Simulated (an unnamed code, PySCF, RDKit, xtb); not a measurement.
# CH6AlFOSn: from the formula to a structure, part 3 of 3

Task: start from the formula CH6AlFOSn, draw up candidate structures, narrow them down in stages, and characterise the one that lies lowest at 1000 K.

xtb, the unnamed code and PySCF; isolated molecules. Earlier steps stand in the parts before.

## Step 14: Density, orbitals and dipole (PBE0/def2-SVPD)

File input.yaml:

```yaml
crystal:
  periodic: [false, false, false]
  atoms:
    - {symbol: C, position_ang: [1.272574, -0.858171, -1.627519]}
    - {symbol: Al, position_ang: [0.627005, 0.573765, -0.486151]}
    - {symbol: F, position_ang: [1.676119, 1.750091, 0.082388]}
    - {symbol: O, position_ang: [-0.966261, 1.323409, -0.932484]}
    - {symbol: Sn, position_ang: [-2.045479, 0.457239, 0.847366]}
    - {symbol: H, position_ang: [-1.350179, 1.276881, -1.813055]}
    - {symbol: H, position_ang: [1.648999, -0.466440, -2.587352]}
    - {symbol: H, position_ang: [0.486127, -1.597526, -1.848031]}
    - {symbol: H, position_ang: [-0.169505, -0.034499, 0.981670]}
    - {symbol: H, position_ang: [-2.261805, -1.063238, -0.071953]}
    - {symbol: H, position_ang: [2.108446, -1.393452, -1.148749]}
basis:
  gaussian: {orbitals: def2-SVPD}
hamiltonian: {xc: {name: PBE0}}
output: {forces: true, orbitals: {seedname: orbitals}}
```

Launch:

```bash
$ dft run input.yaml --threads 2 --pin off --max-ram 4350MiB --events-out events.jsonl --progress --plain --runs-dir runs
```

Output (excerpt; [...] marks lines left out):

```text
Warning: RAYON_NUM_THREADS=2 ignored (pool sized by the plan → 2); use --threads N
Functional definition: PBE0
  name "PBE0"
[...]
1756 factors; integrals over basis functions are off by at most 1.1e-3 eV
[...]
mean field -18315.81302288 eV, -673.0937136870 hartree, gradient 1.4e-5 eV, S^2 0.000000; 0 other end points of the search recorded, 0 dependent functions left out
[...]
Atom 6 at     1.648999    -0.466440    -2.587352 Å, force    -0.000323    -0.029712     0.015901 eV/Å
Atom 7 at     0.486127    -1.597526    -1.848031 Å, force     0.020367     0.024479     0.003922 eV/Å
Atom 8 at    -0.169505    -0.034499     0.981670 Å, force    -0.006929     0.041483    -0.006658 eV/Å
Atom 9 at    -2.261805    -1.063238    -0.071953 Å, force     0.008120     0.025825     0.010031 eV/Å
Atom 10 at     2.108446    -1.393452    -1.148749 Å, force    -0.016254     0.007014    -0.031273 eV/Å
Dipole moment:    -0.644991    -0.222713    -0.217692 e Å
```

It took 8.4 s on 2 threads of AMD EPYC 7R43 (Zen 3), shared host; peak memory 0.55 GiB.

## Step 15: Frequencies after a tight-binding relaxation (GFN2-xTB)

File start.xyz:

```xyz
11
c869
C      1.272574    -0.858171    -1.627519
Al     0.627005     0.573765    -0.486151
F      1.676119     1.750091     0.082388
O     -0.966261     1.323409    -0.932484
Sn    -2.045479     0.457239     0.847366
H     -1.350179     1.276881    -1.813055
H      1.648999    -0.466440    -2.587352
H      0.486127    -1.597526    -1.848031
H     -0.169505    -0.034499     0.981670
H     -2.261805    -1.063238    -0.071953
H      2.108446    -1.393452    -1.148749
```

Launch:

```bash
$ xtb start.xyz --gfn 2 --ohess tight
```

Output (excerpt; [...] marks lines left out):

```text
[...]
         ::                     SUMMARY                     ::
         :::::::::::::::::::::::::::::::::::::::::::::::::::::
         :: total energy             -17.335822470736 Eh    ::
         :: gradient norm              0.000190746225 Eh/a0 ::
         :: HOMO-LUMO gap              2.724100694880 eV    ::
         ::.................................................::
         :: SCC energy               -17.436091760668 Eh    ::
         :: -> isotropic ES            0.071223891108 Eh    ::
         :: -> anisotropic ES          0.007031772535 Eh    ::
         :: -> anisotropic XC          0.000288018232 Eh    ::
         :: -> dispersion             -0.006701000115 Eh    ::
         :: repulsion energy           0.100269289932 Eh    ::
         :: add. restraining           0.000000000000 Eh    ::
         :: total charge               0.000000000000 e     ::
         :::::::::::::::::::::::::::::::::::::::::::::::::::::
[...]
          | TOTAL ENERGY              -17.335822470735 Eh   |
          | TOTAL ENTHALPY            -17.265181822330 Eh   |
          | TOTAL FREE ENERGY         -17.312099562366 Eh   |
          | GRADIENT NORM               0.000190727907 Eh/α |
[...]
```

## Step 16: Electronic excitations (TD-CAM-B3LYP/def2-SVPD)

An in-house driver calls PySCF's response routines at TD-CAM-B3LYP/def2-SVPD; it has no typed input.

Output:

```text
coarse grid: 44872 points
cycle   1  E = -670.3261868488  dE = -2.024e+01  |g| = 2.911e+00  |ddm| = 1.367e+01
cycle   2  E = -589.9442109454  dE =  8.038e+01  |g| = 1.197e+01  |ddm| = 4.011e+01
cycle   3  E = -673.1103408568  dE = -8.317e+01  |g| = 9.648e-01  |ddm| = 3.878e+01
cycle   4  E = -673.2629704420  dE = -1.526e-01  |g| = 6.775e-01  |ddm| = 2.034e+00
cycle   5  E = -673.3441964720  dE = -8.123e-02  |g| = 1.324e-01  |ddm| = 8.704e-01
cycle   6  E = -673.3471335088  dE = -2.937e-03  |g| = 5.169e-02  |ddm| = 1.913e-01
cycle   7  E = -673.3480093179  dE = -8.758e-04  |g| = 1.484e-02  |ddm| = 9.063e-02
cycle   8  E = -673.3480653023  dE = -5.598e-05  |g| = 3.826e-03  |ddm| = 2.393e-02
cycle   9  E = -673.3480681267  dE = -2.824e-06  |g| = 2.097e-03  |ddm| = 6.560e-03
final grid: 92192 points
cycle  10  E = -673.3481356076  dE =  1.625e-07  |g| = 2.728e-03  |ddm| = 7.253e-03
cycle  11  E = -673.3481344278  dE =  1.180e-06  |g| = 3.821e-03  |ddm| = 5.721e-03
cycle  12  E = -673.3481369288  dE = -2.501e-06  |g| = 1.245e-04  |ddm| = 3.356e-03
cycle  13  E = -673.3481369334  dE = -4.615e-09  |g| = 3.841e-05  |ddm| = 2.897e-04
cycle  14  E = -673.3481369344  dE = -9.505e-10  |g| = 2.843e-05  |ddm| = 1.201e-04
converged SCF energy = -673.3481369344

Static polarisability (au): isotropic 86.000, principal 71.333 81.558 105.108

Singlet excitations
state   eV       nm        f      main configurations
  1   3.9085    317.2   0.02464   H->L 0.97
  2   5.1999    238.4   0.09379   H->L+1 0.95
  3   5.9955    206.8   0.12144   H-1->L 0.72, H-2->L 0.20
  4   6.2829    197.3   0.17080   H->L+2 0.83
  5   6.6645    186.0   0.06677   H-2->L 0.72, H-1->L 0.18
  6   6.9141    179.3   0.09605   H-1->L+1 0.84
  7   7.1611    173.1   0.19053   H->L+3 0.65, H->L+4 0.23
  8   7.3062    169.7   0.08567   H-3->L 0.83

Triplet excitations (Tamm-Dancoff, eV): 3.0410 4.2173 5.3651
```

The roots found:

```csv
excited state,energy (eV),strength
1,3.909,0.0246
2,5.200,0.0938
3,5.995,0.1214
4,6.283,0.1708
5,6.665,0.0668
6,6.914,0.0960
7,7.161,0.1905
8,7.306,0.0857
```

## Step 17: The cation at the same geometry (PBE0/def2-SVPD)

input.yaml: that of step 14 with these lines changed.

```diff
@@ -15,4 +15,9 @@
 basis:
-  gaussian: {orbitals: def2-SVPD}
-hamiltonian: {xc: {name: PBE0}}
-output: {forces: true, orbitals: {seedname: orbitals}}
+  gaussian:
+    orbitals: def2-SVPD
+total_charge: 1
+magnetization:
+  spin_polarized: true
+  initial_magnetization: 1
+hamiltonian:
+  xc: pbe0
```

Launch:

```bash
$ dft run input.yaml --threads 2 --pin off --max-ram 4350MiB --events-out events.jsonl --progress --plain --runs-dir runs
```

Output (excerpt; [...] marks lines left out):

```text
Warning: RAYON_NUM_THREADS=2 ignored (pool sized by the plan → 2); use --threads N
Functional definition: PBE0
  name "PBE0"
[...]
1583 factors; their error is unknown
[...]
mean field -18306.74299391 eV, -672.7603962703 hartree, gradient 1.2e-5 eV, S^2 0.759545; 3 other end points of the search recorded, 0 dependent functions left out
reference -18306.74303524 eV, -672.7603977889 hartree; 32, 31 occupied and 138, 139 virtual orbitals, 1583 factors
Total energy: -18306.74303524 eV, -672.7603977889 hartree
```

Run time: 14 s. Hardware: 2 threads of AMD EPYC 7R43 (Zen 3), shared host; peak memory 0.68 GiB.

Difference from the parent: 9.07 eV.

## Step 18: The anion at the same geometry (PBE0/def2-SVPD)

input.yaml: that of step 17 with these lines changed.

```diff
@@ -17,3 +17,4 @@
     orbitals: def2-SVPD
-total_charge: 1
+scf:
+  lower_state_search: "off"
 magnetization:
@@ -23 +24,2 @@
   xc: pbe0
+total_charge: -1
```

Launch:

```bash
$ dft run input.yaml --threads 2 --pin off --max-ram 4350MiB --events-out events.jsonl --progress --plain --runs-dir runs
```

Output (excerpt; [...] marks lines left out):

```text
Warning: RAYON_NUM_THREADS=2 ignored (pool sized by the plan → 2); use --threads N
Functional definition: PBE0
  name "PBE0"
[...]
1583 factors; their error is unknown
[...]
mean field -18316.23491433 eV, -673.1092179117 hartree, gradient 7.0e-6 eV, S^2 0.753841; 0 other end points of the search recorded, 0 dependent functions left out
reference -18316.23496323 eV, -673.1092197086 hartree; 33, 32 occupied and 137, 138 virtual orbitals, 1583 factors
Total energy: -18316.23496323 eV, -673.1092197086 hartree
Checks for a lower state left out: stability, starts, cluster_reference, orbital_swaps, neighbouring_geometries, increment
```

It took 7.5 s on 2 threads of AMD EPYC 7R43 (Zen 3), shared host; peak memory 0.57 GiB.

Parent less the species with the added electron: 0.42 eV.

## Step 19: The triplet at the same geometry (PBE0/def2-SVPD)

input.yaml: that of step 18 with these lines changed.

```diff
@@ -17,9 +17,6 @@
     orbitals: def2-SVPD
-scf:
-  lower_state_search: "off"
 magnetization:
   spin_polarized: true
-  initial_magnetization: 1
+  initial_magnetization: 2
 hamiltonian:
-  xc: pbe0
-total_charge: -1
+  xc: {name: PBE0}
```

Launch:

```bash
$ dft run input.yaml --threads 2 --pin off --max-ram 4350MiB --events-out events.jsonl --progress --plain --runs-dir runs
```

Output (excerpt; [...] marks lines left out):

```text
Warning: RAYON_NUM_THREADS=2 ignored (pool sized by the plan → 2); use --threads N
Functional definition: PBE0
  name "PBE0"
[...]
1583 factors; their error is unknown
[...]
mean field -18312.76604953 eV, -672.9817394817 hartree, gradient 6.0e-5 eV, S^2 2.005793; 2 other end points of the search recorded, 0 dependent functions left out
reference -18312.76609219 eV, -672.9817410494 hartree; 33, 31 occupied and 137, 139 virtual orbitals, 1583 factors
Total energy: -18312.76609219 eV, -672.9817410494 hartree
```

Run time: 13 s. Hardware: 2 threads of AMD EPYC 7R43 (Zen 3), shared host; peak memory 0.66 GiB.

It lies 3.05 eV above the singlet.

## Step 20: Summary of results

What follows sums up all 3 parts.

| quantity | value |
| --- | --- |
| lowest structure found | hydrogen-bridged, singlet, C1 |
| next finalist | [CH3][Al]1([F])[OH][SnH2]1 ‡, singlet, 11.8 kcal/mol higher in G |
| share at equilibrium, among the finalists | 99.7 % |
| funnel | 114 starts, 96 minima at GFN2-xTB, 14 screening runs, 4 rescued, 3 relaxed, 2 ranked |
| harmonic wavenumbers, lowest and highest (PBE0-D3(BJ)/def2-SVP) | 67 and 3936 cm⁻¹ |
| rotational constants, same geometry | 0.1322, 0.03083, 0.0281 cm⁻¹ |
| dipole moment (PBE0/def2-SVPD) | 3.44 D |
| HOMO energy (PBE0/def2-SVPD) | -7.04 eV |
| LUMO energy (PBE0/def2-SVPD) | -2.00 eV |
| HOMO–LUMO gap (PBE0/def2-SVPD) | 5.04 eV |
| lowest excitation (TD-CAM-B3LYP/def2-SVPD) | 3.91 eV (f = 0.025) |
| strongest of the states computed, same level | 7.16 eV (f = 0.191) |
| lowest triplet excitation, same level, Tamm-Dancoff | 3.04 eV |
| vertical ionisation energy | 9.07 eV |
| vertical electron affinity | 0.42 eV |
| vertical triplet less singlet | +3.05 eV |

The search ends on a hydrogen-bridged structure, in which H9 bridges Al2 and Sn5 (1.777 and 1.944 Å). The margin of 11.8 kcal/mol over the next finalist is beyond the usual error of the last level; it says nothing of structures that weren't ranked. PBE0-D3(BJ)/def2-SVP, HF/def2-SVP and MP2/def2-SVP already put its bonding pattern lowest among the structures in one piece. Spin-orbit coupling, which matters for elements this heavy, is left out. One minimum inside the window was never screened. Lowest found is not proven lowest: the search is finite, and each finalist counts with one conformer. Patterns outside the rules of the enumeration were met only by chance.

‡ marks the bonded skeleton alone, with all bonds drawn single: no Lewis structure was assigned that passes a check against the bond lengths.
